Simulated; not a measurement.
# EuN (WC type): the equilibrium volume, part 3 of 3

At what volume is EuN (WC type) free of pressure? This structure was made by substitution into a known type, so it needn't be the compound's stable form.

DFT r²SCAN, scalar-relativistic, plane waves, PAW (the target; the first runs use scalar-relativistic PBE). The steps go on from the part before.

**5. Stepping to 16.029 Å³/atom, shape and atoms relaxed**

input.yaml reads:

```yaml
crystal:
  lattice:
    - [3.4376018326, 0.0, 0.0]
    - [-1.7188009163, 2.9770505152, 0.0]
    - [0.0, 0.0, 3.1325613578]
  atoms:
    - { symbol: Eu, position: [0.0, 0.0, 0.0], spin: 6.95 }
    - { symbol: "N", position: [0.6666666667, 0.3333333333, 0.5] }
basis:
  ecutwfc: 500
  ecutrho_ratio: 4
kpoints:
  mp_grid: { grid: [12, 12, 12] }
hamiltonian:
  xc: r2scan
scf:
  occupations: { method: gaussian, width: 0.05 }
output:
  forces: true
  stress: true
  eigenvalues: true
  populations: true
magnetization:
  spin_polarized: true
relax:
  f_tol: 0.01
  max_steps: 40
  cell: { stress_tol: 0.1, fix: [volume] }
```

The run is started by

```
> dft run input.yaml --threads 2 --pin off --max-ram 2662MiB --backend cpu --events-out ev --progress --plain --runs-dir out
```

The program printed:

```text
Warning: RAYON_NUM_THREADS=2 ignored (pool sized by the plan → 2); use --threads N
Eu: projections on atomic orbitals take those of the free atom [Kr 4d10] 4f7 5s2 5p6 5d0 6s2, of charge +0.00 (hamiltonian.pseudopotentials.projection_atoms); the dataset's partial waves leave at most 1.0e-3 of an orbital's norm unspanned inside its sphere
Engine: dft, aarch64-unknown-linux-gnu
Pseudopotentials: kind: paw
Pseudopotential: Eu, paw, valence charge 17, recommended cutoff 500 eV (meta_gga), Eu.paw
Pseudopotential: N, paw, valence charge 5, recommended cutoff 500 eV (meta_gga), N.paw
Functional definition: r2SCAN
  parameter k0 = 0.174
  parameter k1 = 0.065
  parameter a1 = 4.9479
  exchange = r2scan_x(k0 = k0, k1 = k1, a1 = a1)
  correlation = r2scan_c
Crystal: 2 atoms, lattice volume = 32.058 Å³
Basis set: ecut = 500 eV, 827 PW (Γ), exchange–correlation on 108×108×96 points (64 copies of the dense FFT grid, shifted against one another)
Bands: 19, of which v1, the nominal top of the filled ones, is band 11 counted from 1 (10 counted from 0)
Symmetry: 12 space group operations
Space group: P-6m2 (ITA 187), of the structure as read, at distance tolerance 3.2e-5 Å
Magnetic group: BNS 187.209 (UNI 1439), of the structure as read, at distance tolerance 3.2e-5 Å
k-points: 133 of 1728 (time reversal used)
Non-local potential: Eu, projectors of the file, l = 0: 3, l = 1: 2, l = 2: 2, l = 3: 3
Non-local potential: N, projectors of the file, l = 0: 2, l = 1: 2, l = 2: 1
PAW form: soft (Blöchl's): semilocal exchange-correlation on the pseudo side does not see the compensation charge
PAW frozen core: Eu, regenerated for the run's functional (the file was generated under x = pbe(κ = 0.804, μ = 0.2195149727645171), c = pbe(β = 0.06672455060314922))
PAW frozen core: N, regenerated for the run's functional (the file was generated under x = pbe(κ = 0.804, μ = 0.2195149727645171), c = pbe(β = 0.06672455060314922))
PAW one-centre angular grid: Eu, 2702 points (default); XC on 160 Gauss nodes
PAW one-centre angular grid: N, 302 points (default); XC on 160 Gauss nodes
Initial density: superposition of atomic densities (chi_scale 0.1, normalization cell)
Starting moments: Σ|m| = 6.95 μB on 1 of 2 sites
Initial wavefunctions: pseudopotential atomic-orbital guess
Functional: x = r2scan, c = r2scan; τ floored in thin density (d = 2e-4 eV/Å³)
SCF iter   1: F=—  HF=-9168.016891 eV  |F-HF|=—  |Δ(HF+E_count)|=         —  Δρ=8.12e-2 (↑6.49e-2 ↓8.12e-2)  dr2=9.69e0  dr2_τ=1.74e-1  dr2_m=1.62e-1  M=6.000 μB ∫|m|=6.397 μB  β_m=1.00  ethr=3.10e-3  ⟨swp⟩=5.5  Hψ=22097  notcnv=0
Mixer restart at iter 1: flushing history
preconditioner: auto → none  [metal: Δε(μ)=0.001 eV  Ē_g=13.520 eV  σ=0.050 eV  W_gap=0.01  n_scr=8 (ndim 8)  ℏωp=29.3 eV  f_vac=0.000  D(μ)=5.45/eV (n_scr^D=82)  sad-step TF]
SCF iter   2: F=—  HF=-9166.777167 eV  |F-HF|=—  |Δ(HF+E_count)|=    1.24e0  Δρ=4.12e-2 (↑3.08e-2 ↓4.12e-2)  dr2=2.84e0  dr2_τ=2.32e-2  dr2_m=2.88e-2  M=6.000 μB ∫|m|=6.568 μB  β_m=1.00  ethr=3.10e-3  ⟨swp⟩=2.9  Hψ=11729  notcnv=0  defer=304  κ⁻¹=1.0e0(r=1)
SCF iter   3: F=—  HF=-9166.356739 eV  |F-HF|=—  |Δ(HF+E_count)|=   4.20e-1  Δρ=1.77e-2 (↑1.77e-2 ↓1.65e-2)  dr2=2.11e-1  dr2_τ=5.83e-3  dr2_m=2.17e-3  M=6.000 μB ∫|m|=6.810 μB  β_m=1.00  ethr=3.10e-3  ⟨swp⟩=3.0  Hψ=10750  notcnv=0  defer=327  κ⁻¹=7.1e-2(r=2)
SCF iter   4: F=—  HF=-9166.460569 eV  |F-HF|=—  |Δ(HF+E_count)|=         —  Δρ=1.11e-2 (↑1.11e-2 ↓9.18e-3)  dr2=7.76e-2  dr2_τ=1.19e-3  dr2_m=2.20e-3  M=6.000 μB ∫|m|=6.897 μB  β_m=1.00  ethr=9.57e-4  ⟨swp⟩=2.5  Hψ=9626  notcnv=0  defer=360
Mixer restart at iter 4: flushing history
SCF iter   5: F=—  HF=-9166.473051 eV  |F-HF|=—  |Δ(HF+E_count)|=   1.25e-2  Δρ=7.56e-3 (↑7.56e-3 ↓6.17e-3)  dr2=3.62e-2  dr2_τ=5.48e-4  dr2_m=6.32e-4  M=6.000 μB ∫|m|=6.936 μB  β_m=1.00  ethr=3.53e-4  ⟨swp⟩=2.0  Hψ=6797  notcnv=0  defer=360  κ⁻¹=1.0e0(r=1)
SCF iter   6: F=—  HF=-9166.518702 eV  |F-HF|=—  |Δ(HF+E_count)|=   4.57e-2  Δρ=2.40e-3 (↑2.40e-3 ↓1.42e-3)  dr2=3.33e-3  dr2_τ=4.75e-5  dr2_m=9.46e-5  M=6.000 μB ∫|m|=7.008 μB  β_m=1.00  ethr=1.65e-4  ⟨swp⟩=2.7  Hψ=9508  notcnv=0  defer=361  κ⁻¹=4.3e-3(r=2)
SCF iter   7: F=—  HF=-9166.531226 eV  |F-HF|=—  |Δ(HF+E_count)|=   1.25e-2  Δρ=2.16e-3 (↑2.16e-3 ↓1.24e-3)  dr2=2.48e-3  dr2_τ=5.18e-5  dr2_m=8.09e-5  M=6.000 μB ∫|m|=7.016 μB  β_m=1.00  ethr=1.51e-5  ⟨swp⟩=2.6  Hψ=10024  notcnv=0  defer=364  κ⁻¹=2.0e-3(r=3)
SCF iter   8: F=—  HF=-9166.558122 eV  |F-HF|=—  |Δ(HF+E_count)|=   2.69e-2  Δρ=9.98e-4 (↑8.33e-4 ↓9.98e-4)  dr2=2.20e-4  dr2_τ=2.65e-5  dr2_m=7.23e-5  M=6.000 μB ∫|m|=7.054 μB  β_m=1.00  ethr=1.13e-5  ⟨swp⟩=2.7  Hψ=10364  notcnv=0  defer=369  κ⁻¹=6.1e-4(r=4)
SCF iter   9: F=—  HF=-9166.559042 eV  |F-HF|=—  |Δ(HF+E_count)|=   9.20e-4  Δρ=8.25e-4 (↑8.25e-4 ↓3.86e-4)  dr2=1.72e-4  dr2_τ=6.87e-6  dr2_m=2.70e-5  M=6.000 μB ∫|m|=7.065 μB  β_m=1.00  ethr=9.99e-7  ⟨swp⟩=2.1  Hψ=9114  notcnv=0  defer=368  κ⁻¹=4.7e-4(r=5)
SCF iter  10: F=—  HF=-9166.561952 eV  |F-HF|=—  |Δ(HF+E_count)|=   2.91e-3  Δρ=4.08e-4 (↑4.08e-4 ↓2.19e-4)  dr2=3.79e-5  dr2_τ=1.68e-6  dr2_m=6.95e-6  M=6.000 μB ∫|m|=7.082 μB  β_m=1.00  ethr=7.80e-7  ⟨swp⟩=2.4  Hψ=9471  notcnv=0  defer=369  κ⁻¹=1.3e-4(r=6)
SCF iter  11: F=—  HF=-9166.562871 eV  |F-HF|=—  |Δ(HF+E_count)|=   9.19e-4  Δρ=1.07e-4 (↑1.07e-4 ↓9.24e-5)  dr2=3.08e-6  dr2_τ=1.95e-7  dr2_m=6.44e-7  M=6.000 μB ∫|m|=7.094 μB  β_m=1.00  ethr=1.72e-7  ⟨swp⟩=3.8  Hψ=11973  notcnv=0  defer=371  κ⁻¹=2.7e-5(r=7)
SCF iter  12: F=—  HF=-9166.562907 eV  |F-HF|=—  |Δ(HF+E_count)|=   3.58e-5  Δρ=4.34e-5 (↑4.34e-5 ↓4.09e-5)  dr2=6.49e-7  dr2_τ=2.33e-8  dr2_m=5.87e-8  M=6.000 μB ∫|m|=7.095 μB  β_m=1.00  ethr=1.40e-8  ⟨swp⟩=2.8  Hψ=8459  notcnv=0  defer=369  κ⁻¹=1.1e-5(r=8)
SCF iter  13: F=—  HF=-9166.562910 eV  |F-HF|=—  |Δ(HF+E_count)|=   3.28e-6  Δρ=1.56e-5 (↑1.56e-5 ↓1.22e-5)  dr2=7.39e-8  dr2_τ=1.96e-9  dr2_m=4.27e-9  M=6.000 μB ∫|m|=7.095 μB  β_m=1.00  ethr=2.95e-9  ⟨swp⟩=2.1  Hψ=7834  notcnv=0  defer=369  κ⁻¹=9.7e-7(r=8)
SCF iter  14: F=—  HF=-9166.562910 eV  |F-HF|=—  |Δ(HF+E_count)|=   3.96e-7  Δρ=8.17e-6 (↑8.17e-6 ↓6.52e-6)  dr2=1.59e-8  dr2_τ=5.36e-10  dr2_m=8.81e-10  M=6.000 μB ∫|m|=7.096 μB  β_m=1.00  ethr=3.36e-10  ⟨swp⟩=2.3  Hψ=8162  notcnv=0  defer=369  κ⁻¹=4.2e-6(r=8)
SCF iter  15: F=—  HF=-9166.562911 eV  |F-HF|=—  |Δ(HF+E_count)|=   1.91e-7  Δρ=4.52e-6 (↑4.52e-6 ↓2.22e-6)  dr2=3.74e-9  dr2_τ=7.92e-11  dr2_m=1.15e-9  M=6.000 μB ∫|m|=7.095 μB  β_m=1.00  ethr=7.24e-11  ⟨swp⟩=3.2  Hψ=9294  notcnv=0  defer=369  κ⁻¹=5.2e-7(r=8)
SCF iter  16: F=—  HF=-9166.562911 eV  |F-HF|=—  |Δ(HF+E_count)|=   4.69e-8  Δρ=2.53e-6 (↑2.53e-6 ↓1.07e-6)  dr2=1.67e-9  dr2_τ=1.38e-11  dr2_m=4.04e-10  M=6.000 μB ∫|m|=7.096 μB  β_m=1.00  ethr=1.70e-11  ⟨swp⟩=3.7  Hψ=10422  notcnv=0  defer=369  κ⁻¹=3.0e-6(r=8)
SCF iter  17: F=-9166.562911 eV  HF=-9166.562911 eV  |F-HF|=3.25e-9  |Δ(HF+E_count)|=   1.54e-8  Δρ=2.91e-6 (↑2.91e-6 ↓7.73e-7)  dr2=2.82e-9  dr2_τ=2.18e-11  dr2_m=4.49e-10  M=6.000 μB ∫|m|=7.096 μB  ethr=7.60e-12  ⟨swp⟩=6.7  Hψ=21501  notcnv=0
SCF 1 converged in 17 iterations: F = -9166.562911 eV  dr2 = 2.82e-9
relax step   1: F+E_penalty+E_count = -9166.56291070 eV  Δ(F+E_penalty+E_count) = +0.000e0 eV  max|allowed force component| = 5.089e-17 eV/Å  Δτ_max = 0.0000 Å  P = +0.000 GPa  Ω = 32.058 Å³  fix = [volume]  reactions: volume +0.000 GPa  (17 SCF iters, dr2 threshold 1.00e-7 eV, accepted)
Initial density: handed on by an earlier stage of this run
Starting moments: Σ|m| = 6.95 μB on 1 of 2 sites; this step starts from the density that it was given
Initial wavefunctions: pseudopotential atomic-orbital guess (no wavefunctions were taken with the density)
iter 1 solved again at ethr=2.04e-8 eV; its pass at ethr=3.10e-3 eV (dr2=4.48e-6 eV) is discarded
SCF iter   1: F=—  HF=-9166.562910 eV  |F-HF|=—  |Δ(HF+E_count)|=         —  Δρ=3.38e-6 (↑3.38e-6 ↓3.31e-6)  dr2=7.60e-9  dr2_τ=3.52e-10  dr2_m=3.10e-10  M=6.000 μB ∫|m|=7.095 μB  β_m=1.00  ethr=2.04e-8  ⟨swp⟩=4.4  Hψ=40530  notcnv=0
preconditioner: auto → none  [metal: Δε(μ)=0.013 eV  Ē_g=13.317 eV  σ=0.050 eV  W_gap=0.15  n_scr=8 (ndim 8)  ℏωp=29.3 eV  f_vac=0.000  D(μ)=3.01/eV (n_scr^D=28)]
SCF iter   2: F=—  HF=-9166.562911 eV  |F-HF|=—  |Δ(HF+E_count)|=   7.98e-7  Δρ=2.10e-6 (↑2.10e-6 ↓1.38e-6)  dr2=1.32e-9  dr2_τ=2.53e-10  dr2_m=3.80e-10  M=6.000 μB ∫|m|=7.095 μB  β_m=1.00  ethr=3.46e-11  ⟨swp⟩=3.9  Hψ=9989  notcnv=0  κ⁻¹=1.0e0(r=1)
SCF iter   3: F=—  HF=-9166.562911 eV  |F-HF|=—  |Δ(HF+E_count)|=   2.79e-9  Δρ=1.10e-6 (↑1.10e-6 ↓9.20e-7)  dr2=5.26e-10  dr2_τ=3.40e-11  dr2_m=2.62e-11  M=6.000 μB ∫|m|=7.095 μB  β_m=1.00  ethr=6.00e-12  ⟨swp⟩=2.7  Hψ=7636  notcnv=0  κ⁻¹=1.4e-2(r=2)
SCF iter   4: F=—  HF=-9166.562911 eV  |F-HF|=—  |Δ(HF+E_count)|=   2.10e-9  Δρ=8.73e-7 (↑8.73e-7 ↓6.92e-7)  dr2=2.74e-10  dr2_τ=1.25e-11  dr2_m=1.49e-11  M=6.000 μB ∫|m|=7.095 μB  β_m=1.00  ethr=2.39e-12  ⟨swp⟩=1.3  Hψ=5560  notcnv=0  κ⁻¹=3.8e-4(r=3)
SCF iter   5: F=—  HF=-9166.562911 eV  |F-HF|=—  |Δ(HF+E_count)|=   3.59e-9  Δρ=4.23e-7 (↑4.23e-7 ↓2.89e-7)  dr2=3.13e-11  dr2_τ=1.06e-12  dr2_m=2.19e-12  M=6.000 μB ∫|m|=7.095 μB  β_m=1.00  ethr=1.24e-12  ⟨swp⟩=2.1  Hψ=7602  notcnv=0  κ⁻¹=1.2e-4(r=4)
SCF iter   6: F=—  HF=-9166.562911 eV  |F-HF|=—  |Δ(HF+E_count)|=   1.30e-9  Δρ=1.90e-7 (↑1.90e-7 ↓1.49e-7)  dr2=1.39e-11  dr2_τ=7.18e-13  dr2_m=2.35e-13  M=6.000 μB ∫|m|=7.095 μB  β_m=1.00  ethr=1.00e-12  ⟨swp⟩=2.2  Hψ=7297  notcnv=0  κ⁻¹=5.4e-5(r=5)
SCF iter   7: F=—  HF=-9166.562911 eV  |F-HF|=—  |Δ(HF+E_count)|=  1.66e-10  Δρ=9.18e-8 (↑9.18e-8 ↓8.46e-8)  dr2=5.15e-12  dr2_τ=2.13e-13  dr2_m=5.25e-14  M=6.000 μB ∫|m|=7.096 μB  β_m=1.00  ethr=1.00e-12  ⟨swp⟩=1.1  Hψ=5081  notcnv=0  κ⁻¹=2.3e-5(r=6)
SCF iter   8: F=—  HF=-9166.562911 eV  |F-HF|=—  |Δ(HF+E_count)|=  2.91e-11  Δρ=5.20e-8 (↑5.08e-8 ↓5.20e-8)  dr2=2.23e-12  dr2_τ=9.51e-14  dr2_m=4.02e-14  M=6.000 μB ∫|m|=7.096 μB  β_m=1.00  ethr=1.00e-12  ⟨swp⟩=1.0  Hψ=5054  notcnv=0  κ⁻¹=4.5e-6(r=7)
SCF iter   9: F=-9166.562911 eV  HF=-9166.562911 eV  |F-HF|=6.00e-11  |Δ(HF+E_count)|=  1.82e-11  Δρ=3.96e-7 (↑3.96e-7 ↓5.16e-8)  dr2=6.64e-11  dr2_τ=5.43e-13  dr2_m=9.72e-12  M=6.000 μB ∫|m|=7.096 μB  ethr=1.00e-12  ⟨swp⟩=3.5  Hψ=15762  notcnv=0
SCF 2 converged in 9 iterations: F = -9166.562911 eV  dr2 = 6.64e-11
relax step   2: F+E_penalty+E_count = -9166.56291071 eV  Δ(F+E_penalty+E_count) = -6.332e-9 eV  max|allowed force component| = 6.939e-17 eV/Å  Δτ_max = 0.0000 Å  P = +0.000 GPa  Ω = 32.058 Å³  fix = [volume]  reactions: volume +0.000 GPa  stress off target by 2.37e-2 GPa on what of the cell is left free  SCF on the basis re-selected at this cell (its energy is not comparable with the rows above)  (9 SCF iters)
basis re-selected at this cell: Δ(F+E_penalty+E_count) = -6.332e-9 eV, ΔP = -0.000 GPa vs the last step (what re-selecting the basis moved, of the pressure what is left beyond the Pulay correction that the steps carried, after the strain that the cell walked since its last selection, with what the two solves' SCF thresholds leave and, on support functions, any second-order correction that the steps lacked; it is no measure of the basis error at this ecutwfc). This SCF's stress stands 2.37e-2 GPa from its target on what of the cell is left free (relax.cell.stress_tol is 1.00e-1 GPa) and its largest allowed force component is 6.94e-17 eV/Å (relax.f_tol is 1.00e-2 eV/Å): within both
SCF converged after 9 iterations
Stability not checked: this state was not tested for a lower state beside it, because the mixer in use, unlike msr1, does not test its closes by its own steps (another_mixer; see scf.mixing.algorithm and scf.lower_state_search)
Magnetization: 6.0000 μB (14.0000 up, 8.0000 down)
Absolute magnetization: 7.0955 μB (∫|ρ↑−ρ↓|, with the PAW one-centre terms)
Spin contamination: 0.3810 ħ² per cell (⟨S²⟩ above its minimum at these occupations)
Per-site moments (μB) at R_I (Å): [(6.320873096532972, 1.042921280540715), (-0.5372235648794628, 1.042921280540715)]
Free energy (F): -9166.562911 eV
Harris-Foulkes:  -9166.562911 eV  (|F-HF|=6.00e-11)
Internal energy: -9166.559143 eV  (E = F + TS)
E sigma→0 (E₀):  -9166.561027 eV
Entropy (-TS):   -0.003768 eV (-1.884 meV/atom)
Fermi energy:    13.478580 eV
--- Per-component energies (eV) ---
  E_band       = 60.774356
  E_kinetic    = 493.124363
  E_local      = -1775.365913  (includes V_loc(G=0)·N_el)
  E_nonlocal   = 492.781413
  E_hartree    = 686.198918
  E_xc         = -237.384071
  E_vxc        = -319.683483  (∫ρ·V_xc dr)
  E_paw        = -6522.357406  (= ΣΔE_a)
  E_vpaw       = -220.964136  (= ΣTr[D̂ρ^β])
  E_aug_tail   = 0.000016  (compensation charges beyond the density's cutoff)
  E_vtau       = 18.484543  (kinetic-family band-sum trace: ∫τ·v_τ [+ j·A + Jᵃ·Aᵃ] dr)
  E_ewald      = -2303.807642
  E_core_change = 0.251179  (= ΣΔE_core)
  E_smearing   = -0.003768  (= −TS)
  E_closure    = 0.000000  (closes the sum)
  Σ components = -9166.562911   (vs F -9166.562911, Δ=0.00e0)
--- Forces (eV/Å), atoms counted from 1 ---
  atom   1  Eu    -0.00000000    -0.00000000     0.00000000
  atom   2  N      0.00000000    -0.00000000    -0.00000000
  max |Σ_I F_I| component: 2.31e-16 eV/Å
--- Stress (GPa, compression-positive) ---
       -0.011839       0.000000      -0.000000
        0.000000      -0.011839      -0.000000
       -0.000000      -0.000000       0.023694
  P = ⅓ Tr σ = 0.0000 GPa (0.000 kbar)
--- Band table (eV; the first three rows and the last of 266) ---
  k-point 0 ↑: bands = ["-28.8283", "-6.3827", "-6.3827", "-6.1635", "0.1681", "12.0792", "12.0792", "12.5082", "12.5324", "12.9598", "12.9598", "13.0723", "13.0723", "13.1348", "14.0956", "14.7790", "17.5201", "20.3321", "20.3321"]
  k-point 1 ↑: bands = ["-28.8181", "-6.3710", "-6.3710", "-6.3156", "0.3074", "12.0685", "12.0685", "12.3997", "12.5467", "12.9076", "12.9076", "13.1350", "13.1923", "13.1923", "13.6475", "15.2822", "17.7856", "19.8351", "19.8351"]
  k-point 2 ↑: bands = ["-28.7902", "-6.7020", "-6.3390", "-6.3390", "0.6672", "11.9817", "12.0412", "12.0412", "12.5690", "12.8774", "12.8774", "13.1199", "13.1356", "13.4079", "13.4079", "16.2415", "18.4336", "18.9596", "18.9596"]
  k-point 132 ↓: bands = ["-25.1110", "-5.1792", "-4.6199", "-4.4601", "-0.1305", "9.5291", "11.3364", "13.0182", "18.1297", "18.6326", "18.7060", "18.8833", "19.0835", "19.1934", "19.3180", "19.6037", "21.1548", "22.8267", "23.9925"]
--- Relaxed structure (1 steps of the walk, 1 accepted, 1 SCFs on fresh bases) ---
  F+E_penalty+E_count = -9166.56291071 eV   max|allowed force component| = 6.939e-17 eV/Å   (the final SCF, on the basis selected at the relaxed cell)
  cell:  # Å, volume = 32.0584 Å³
    - [3.437601832641834, 0.0, 0.0]
    - [-1.718800916320917, 2.9770505151637705, 0.0]
    - [0.0, 0.0, 3.1325613578]
  atoms:
    - { symbol: Eu, position: [-3.700743415524894e-17, 0.0, 0.0] }
    - { symbol: N, position: [0.6666666666666666, 0.3333333333333333, 0.5000000000000001] }
--- Löwdin populations: 2 sites ---
  site symbol       q [e]    m [muB]
     0     Eu     16.4907     6.6147
     1      N      5.4702    -0.6299
  spilling = 0.001777 (of n_electrons = 22.000000)
```

Run time: 59 s. Hardware: 2 threads of Arm Neoverse V2, shared host; peak memory 0.6 GiB.

How the relaxation went:

| step | energy from step 1 (meV/atom) | largest force component (eV/Å) | pressure (GPa) | volume (Å³/atom) |
| --- | --- | --- | --- | --- |
| 1 | 0.0 | 0.000 | 0.00 | 16.029 |
| 2 | 0.0 | 0.000 | 0.00 | 16.029 |

Step 1 is the start. Step 2 repeats the geometry before it on a plane-wave basis chosen anew for the final cell, which leaves the energy as it was. The run keeps the 12 symmetry operations that it found, so it can't reach a distortion that breaks them.

In short: volume 16.029 Å³/atom, pressure 0.00 GPa, a metal on this mesh, spin moments in the atoms' spheres Eu 6.32; N -0.54 μB.

**6. Pressure against volume so far**

| step | level | mesh | relaxed | volume (Å³/atom) | pressure (GPa) |
| --- | --- | --- | --- | --- | --- |
| 2 | PBE | 8×8×6 | all | 16.054 | 0.21 |
| 3 | r²SCAN | 12×12×12 | shape, atoms | 16.054 | -0.16 |
| 4 | r²SCAN | 12×12×12 | shape, atoms | 15.989 | 0.27 |
| 5 | r²SCAN | 12×12×12 | shape, atoms | 16.029 | 0.00 |

How the cell compares, before and after:

| cell as typed | before | after | change |
| --- | --- | --- | --- |
| a (Å) | 3.316 | 3.438 | +3.7 % |
| b (Å) | 3.316 | 3.438 | +3.7 % |
| c (Å) | 3.237 | 3.133 | -3.2 % |
| volume (Å³/atom) | 15.414 | 16.029 | +4.0 % |
| shortest distance (Å) | 2.507 | 2.528 | +0.8 % |
| space group | P-6m2 | P-6m2 | same |

**7. What came out**

This closing draws on all 3 parts. Changes of volume or cell count from the first structure of part 1.

| quantity | value |
| --- | --- |
| volume | 16.029 Å³/atom |
| pressure | 0.00 GPa |
| conventional cell | a = 3.438 Å, b = 3.438 Å, c = 3.133 Å, α = 90.00°, β = 90.00°, γ = 120.00° |
| gap on the mesh | none (metal) |
| spin moments in spheres | Eu 6.32; N -0.54 μB |

**Reading.** From the first run shown, the volume went from 15.41 to 16.03 Å³/atom (+4.0 %) in 4 runs, where the pressure is zero within 0.01 GPa. No U or exact exchange acts on the open f shell of Eu, so the metal holds for this level alone. Spin–orbit coupling is left out, though the cell holds Eu; it splits the 4f levels.
